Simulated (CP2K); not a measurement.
# CH7BN2OSi (SMILES NC1OB1N[SiH3]), step by step, part 3 of 3

CP2K 2026.2.

**4. A band of images between two shapes at PM6 (band type CI-NEB, end cart set, images 5, spring 0.05 Eh/bohr^2) (run 3)**

start.xyz

```xyz
13

N     10.144248     8.669994    12.929590
C      8.919390     9.001442    12.305220
O      8.130674    10.229726    12.999799
B      8.590890    10.425682    11.724648
N      8.641394    11.383190    10.694111
Si     9.431034    11.170792     9.128141
H     10.804968     9.433956    13.007148
H     10.046460     8.212476    13.830744
H      8.205526     8.179118    12.213767
H      8.142196    12.241312    10.948440
H      9.962386    12.485860     8.727801
H      8.473292    10.727444     8.103695
H     10.515928    10.183758     9.252482
```

end.xyz

```xyz
13

N     10.222110     8.757524    13.071940
C      9.006460     8.912792    12.366856
O      8.057857    10.091118    12.938795
B      8.562836    10.255070    11.676630
N      8.575078    11.134930    10.578353
Si     9.440550    10.850150     9.064122
H     10.125338     8.335760    13.990748
H     10.788280     9.594662    13.140698
H      8.388714     8.014140    12.294706
H      7.995033    11.963174    10.741274
H     10.046440    12.125286     8.641988
H      8.514898    10.407718     8.009252
H     10.473420     9.825018     9.287811
```

mol.inp

```
&GLOBAL
   PROJECT_NAME mol
   RUN_TYPE BAND
   PRINT_LEVEL LOW
&END GLOBAL
&FORCE_EVAL
   METHOD QUICKSTEP
   &DFT
      &QS
         METHOD PM6
         EPS_DEFAULT 1.0E-10
         &SE
            &COULOMB
               CUTOFF [angstrom] 50
               RC_RANGE [angstrom] 0
            &END COULOMB
            &EXCHANGE
               CUTOFF [angstrom] 50
               RC_RANGE [angstrom] 0
            &END EXCHANGE
         &END SE
      &END QS
      &POISSON
         PERIODIC NONE
         POISSON_SOLVER ANALYTIC
      &END POISSON
      &SCF
         SCF_GUESS ATOMIC
         EPS_SCF 1.0E-07
         MAX_SCF 150
         ADDED_MOS 2
         &DIAGONALIZATION
            ALGORITHM STANDARD
         &END DIAGONALIZATION
         &MIXING
            METHOD DIRECT_P_MIXING
            ALPHA 0.4
         &END MIXING
      &END SCF
      &PRINT
         &MULLIKEN OFF
         &END MULLIKEN
         &HIRSHFELD OFF
         &END HIRSHFELD
      &END PRINT
   &END DFT
   &SUBSYS
      &CELL
         ABC 18.8 20.5 22
         PERIODIC NONE
      &END CELL
      &TOPOLOGY
         COORD_FILE_NAME start.xyz
         COORD_FILE_FORMAT XYZ
      &END TOPOLOGY
   &END SUBSYS
&END FORCE_EVAL
&MOTION
   &BAND
      BAND_TYPE CI-NEB
      NUMBER_OF_REPLICA 5
      K_SPRING 0.05
      ROTATE_FRAMES T
      ALIGN_FRAMES T
      &CONVERGENCE_CONTROL
         MAX_FORCE 0.001
         RMS_FORCE 0.0007
         MAX_DR 0.005
         RMS_DR 0.003
      &END CONVERGENCE_CONTROL
      &CI_NEB
         NSTEPS_IT 5
      &END CI_NEB
      &OPTIMIZE_BAND
         OPT_TYPE DIIS
         &DIIS
            MAX_STEPS 60
            N_DIIS 3
            NO_LS T
            STEPSIZE 1.0
            MAX_STEPSIZE 2.0
         &END DIIS
      &END OPTIMIZE_BAND
      &REPLICA
         COORD_FILE_NAME start.xyz
      &END REPLICA
      &REPLICA
         COORD_FILE_NAME end.xyz
      &END REPLICA
      &PROGRAM_RUN_INFO
         INITIAL_CONFIGURATION_INFO T
      &END PROGRAM_RUN_INFO
      &CONVERGENCE_INFO ON
      &END CONVERGENCE_INFO
   &END BAND
   &PRINT
      &RESTART OFF
      &END RESTART
      &RESTART_HISTORY OFF
      &END RESTART_HISTORY
   &END PRINT
&END MOTION
```

The run is started by

```
$ OMP_NUM_THREADS=1 cp2k.psmp mol.inp > mol.out
```

What it wrote:

```text
CP2K| version string:                                       CP2K version 2026.2
 CP2K| Input file name                                                   mol.inp

 GLOBAL| Basis set file name                                           BASIS_SET
 GLOBAL| Potential file name                                           POTENTIAL
 GLOBAL| Coordinate file name                                          start.xyz
 GLOBAL| Method name                                                        CP2K
 GLOBAL| Project name                                                        mol
 GLOBAL| Run type                                                           BAND
 GLOBAL| FFT library                                                       FFTW3
 GLOBAL| Diagonalization library                                       ScaLAPACK
 GLOBAL| Global print level                                                  LOW
 GLOBAL| Total number of message passing processes                             1
 GLOBAL| Number of threads for this process                                    1
 GLOBAL| CPU model name                                                  UNKNOWN

 GENERATE|  Preliminary Number of Bonds generated:                             0
 GENERATE|  Achieved consistency in connectivity generation.

                                   2008 - 2015

 SEMIEMPIRICAL|                             Coulomb Integral cutoff/taper values
 SEMIEMPIRICAL| Cutoff [a.u.]                                             94.486
 SEMIEMPIRICAL| Taper  [a.u.]                                             94.486
 SEMIEMPIRICAL| Range  [a.u.]                                              0.000

 SEMIEMPIRICAL|                            Exchange Integral cutoff/taper values
 SEMIEMPIRICAL| Cutoff [a.u.]                                             94.486
 SEMIEMPIRICAL| Taper  [a.u.]                                             94.486
 SEMIEMPIRICAL| Range  [a.u.]                                              0.000

 TOTAL NUMBERS AND MAXIMUM NUMBERS

  Total number of            - Atomic kinds:                                   6
                             - Atoms:                                         13
                             - Shell sets:                                    20
                             - Shells:                                        20
                             - Primitive Cartesian functions:                120
                             - Cartesian basis functions:                     37
                             - Spherical basis functions:                     36

  Maximum angular momentum of the orbital basis functions:                     2

 SCF PARAMETERS         Density guess:                                    ATOMIC
                        --------------------------------------------------------
                        max_scf:                                             150
                        max_scf_history:                                       0
                        max_diis:                                              4
                        --------------------------------------------------------
                        eps_scf:                                        1.00E-07
                        eps_scf_history:                                0.00E+00
                        eps_diis:                                       1.00E-01
                        eps_eigval:                                     1.00E-05
                        --------------------------------------------------------
                        level_shift [a.u.]:                             0.000000
                        added MOs                                         2    0
                        --------------------------------------------------------
                        Mixing method:                           DIRECT_P_MIXING
                        --------------------------------------------------------
                        No outer SCF
 NEB| Replica_env Setup. START
  (   0 :    0,   0)
 NEB| Replica_env Setup. END

 *******************************************************************************
 *******************************************************************************
 **                                                                           **
 **  ########     ###    ##    ## ########    Nudged Elastic Band Method      **
 **  ##     ##   ## ##   ###   ## ##     ##   String Method                   **
 **  ##     ##  ##   ##  ####  ## ##     ##                                   **
 **  ########  ##     ## ## ## ## ##     ##   Number of Images :            5 **
 **  ##     ## ######### ##  #### ##     ##   Number of Replicas:           1 **
 **  ##     ## ##     ## ##   ### ##     ##   Number of Procs/Rep:          1 **
 **  ########  ##     ## ##    ## ########                                    **
 **                                           T. Laino  2009 - 2015           **
 *******************************************************************************
 *******************************************************************************

 NEB| Building initial set of coordinates. START
 NEB| The number of replica in the input is different from the number
 NEB| of replica requested for NEB. More Replica will be interpolated.
 NEB| Therefore the possibly provided velocities will not be read.

 NEB|***************************************************************************
 NEB| Geometry for Replica Nr. 1 in Angstrom
 NEB|          N        10.144248000    8.669994000   12.929590000
 NEB|          C         8.919390000    9.001442000   12.305220000
 NEB|          O         8.130674000   10.229726000   12.999799000
 NEB|          B         8.590890000   10.425682000   11.724648000
 NEB|          N         8.641394000   11.383190000   10.694111000
 NEB|         Si         9.431034000   11.170792000    9.128141000
 NEB|          H        10.804968000    9.433956000   13.007148000
 NEB|          H        10.046460000    8.212476000   13.830744000
 NEB|          H         8.205526000    8.179118000   12.213767000
 NEB|          H         8.142196000   12.241312000   10.948440000
 NEB|          H         9.962386000   12.485860000    8.727801000
 NEB|          H         8.473292000   10.727444000    8.103695000
 NEB|          H        10.515928000   10.183758000    9.252482000
 NEB|***************************************************************************

 NEB|***************************************************************************
 NEB| Geometry for Replica Nr. 2 in Angstrom
 NEB|          N        10.222110000    8.757524000   13.071940000
 NEB|          C         9.006460000    8.912792000   12.366856000
 NEB|          O         8.057857000   10.091118000   12.938795000
 NEB|          B         8.562836000   10.255070000   11.676630000
 NEB|          N         8.575078000   11.134930000   10.578353000
 NEB|         Si         9.440550000   10.850150000    9.064122000
 NEB|          H        10.125338000    8.335760000   13.990748000
 NEB|          H        10.788280000    9.594662000   13.140698000
 NEB|          H         8.388714000    8.014140000   12.294706000
 NEB|          H         7.995033000   11.963174000   10.741274000
 NEB|          H        10.046440000   12.125286000    8.641988000
 NEB|          H         8.514898000   10.407718000    8.009252000
 NEB|          H        10.473420000    9.825018000    9.287811000
 NEB|***************************************************************************
 NEB| Mapping between input and requested replica so far
 NEB|  1,  2, ... = input replica in sections order,
 NEB| -1, -2, ... = added replica in insertion order (if any),
 NEB|           0 = yet to be completed replica (if any)
 NEB|           1        2        0        0        0
 NEB| Interpolating 3 missing replica by stepwise bisection of distance.

 NEB| Interpolating Nr. 3 missing Replica; next between Replica Nr. 1 and 2.

 NEB|***************************************************************************
 NEB| Geometry for Replica Nr. 3 in Angstrom
 NEB|          N        10.148785834    8.678802178   12.929783987
 NEB|          C         8.926247716    9.003995592   12.298067296
 NEB|          O         8.123698993   10.221649420   12.996080784
 NEB|          B         8.590564772   10.430086897   11.725669925
 NEB|          N         8.642969683   11.389753929   10.697454704
 NEB|         Si         9.429021827   11.165612101    9.131024660
 NEB|          H        10.427739326    8.818298916   13.411759570
 NEB|          H        10.421081924    8.837774319   13.435320327
 NEB|          H         8.219590502    8.176984367   12.194379722
 NEB|          H         8.145439116   12.248925376   10.950241001
 NEB|          H        10.047110864   12.446519545    8.757567308
 NEB|          H         8.450924233   10.808152471    8.095669578
 NEB|          H        10.442470127   10.108514143    9.242919256
 NEB|***************************************************************************
 NEB| Mapping between input and requested replica so far
 NEB|           1       -1        2        0        0

 NEB| Interpolating Nr. 2 missing Replica; next between Replica Nr. 1 and 2.

 NEB|***************************************************************************
 NEB| Geometry for Replica Nr. 4 in Angstrom
 NEB|          N        10.146516917    8.674398089   12.929686993
 NEB|          C         8.922818858    9.002718796   12.301643648
 NEB|          O         8.127186497   10.225687710   12.997939892
 NEB|          B         8.590727386   10.427884448   11.725158962
 NEB|          N         8.642181842   11.386471965   10.695782852
 NEB|         Si         9.430027913   11.168202050    9.129582830
 NEB|          H        10.616353663    9.126127458   13.209453785
 NEB|          H        10.233770962    8.525125159   13.633032164
 NEB|          H         8.212558251    8.178051183   12.204073361
 NEB|          H         8.143817558   12.245118688   10.949340500
 NEB|          H        10.004748432   12.466189773    8.742684154
 NEB|          H         8.462108117   10.767798236    8.099682289
 NEB|          H        10.479199063   10.146136071    9.247700628
 NEB|***************************************************************************
 NEB| Mapping between input and requested replica so far
 NEB|           1       -2       -1        2        0

 NEB| Interpolating Nr. 1 missing Replica; next between Replica Nr. 3 and 4.

 NEB|***************************************************************************
 NEB| Geometry for Replica Nr. 5 in Angstrom
 NEB|          N        10.151054750    8.683206268   12.929880980
 NEB|          C         8.929676575    9.005272389   12.294490943
 NEB|          O         8.120211490   10.217611130   12.994221676
 NEB|          B         8.590402158   10.432289345   11.726180887
 NEB|          N         8.643757525   11.393035894   10.699126556
 NEB|         Si         9.428015740   11.163022151    9.132466490
 NEB|          H        10.239124988    8.510470374   13.614065355
 NEB|          H        10.608392886    9.150423478   13.237608491
 NEB|          H         8.226622753    8.175917550   12.184686083
 NEB|          H         8.147060673   12.252732064   10.951141501
 NEB|          H        10.089473295   12.426849318    8.772450463
 NEB|          H         8.439740350   10.848506707    8.091656867
 NEB|          H        10.405741190   10.070892214    9.238137883
 NEB|***************************************************************************

Program received signal SIGABRT: Process abort signal.

Backtrace for this error:
#0  0x5867dbb7f957 in ???
#1  0x5867fc434cac in __pthread_kill_implementation
#2  0x5867fc3dbfb7 in raise
#3  0x5867fc3c5d37 in abort
#4  0x5867dc252d83 in ???
#5  0x5867dc254297 in ???
#6  0x5867dd1299ab in ???
#7  0x5867dd133c7b in ???
#8  0x5867dcfa555b in ???
#9  0x5867dbe34d13 in ???
#10  0x5867dbc2a0cf in ???
#11  0x5867dbc25f43 in ???
#12  0x5867dbc269cb in ???
#13  0x5867de1e4dcb in ???
#14  0x5867dd7783e7 in ???
#15  0x5867dd763eb7 in ???
#16  0x5867dd767233 in ???
#17  0x5867dc506e23 in ???
#18  0x5867dc509d0b in ???
#19  0x5867dbc20db3 in ???
#20  0x5867dbc1ef13 in ???
#21  0x5867fc3c6573 in __libc_start_call_main
#22  0x5867fc3c6657 in __libc_start_main_impl
#23  0x5867dbc1f06f in ???
#24  0xffffffffffffffff in ???
```

Run time: 1.4 s. Hardware: 1 thread of Arm Neoverse N1, shared host; peak memory 0.14 GiB.

The run ended with an error.

**5. Results**

This closing draws on all 3 parts.

| quantity | value |
| --- | --- |
| run 1, PM6: total energy at the end | -36.66522 Eh |
| run 1, PM6: dipole moment | 1.40 D |
| run 1, PM6: heat of formation | -59.8 kcal/mol |
| run 2, PM6: total energy at the end | -36.66520 Eh |
| run 2, PM6: dipole moment | 1.42 D |
| run 3, PM6 | no result (crashed) |

In words: The optimisation (run 1, PM6) took 83 steps. The optimisation (run 2, PM6) took 75 steps. 1 of the 3 runs did not end normally.
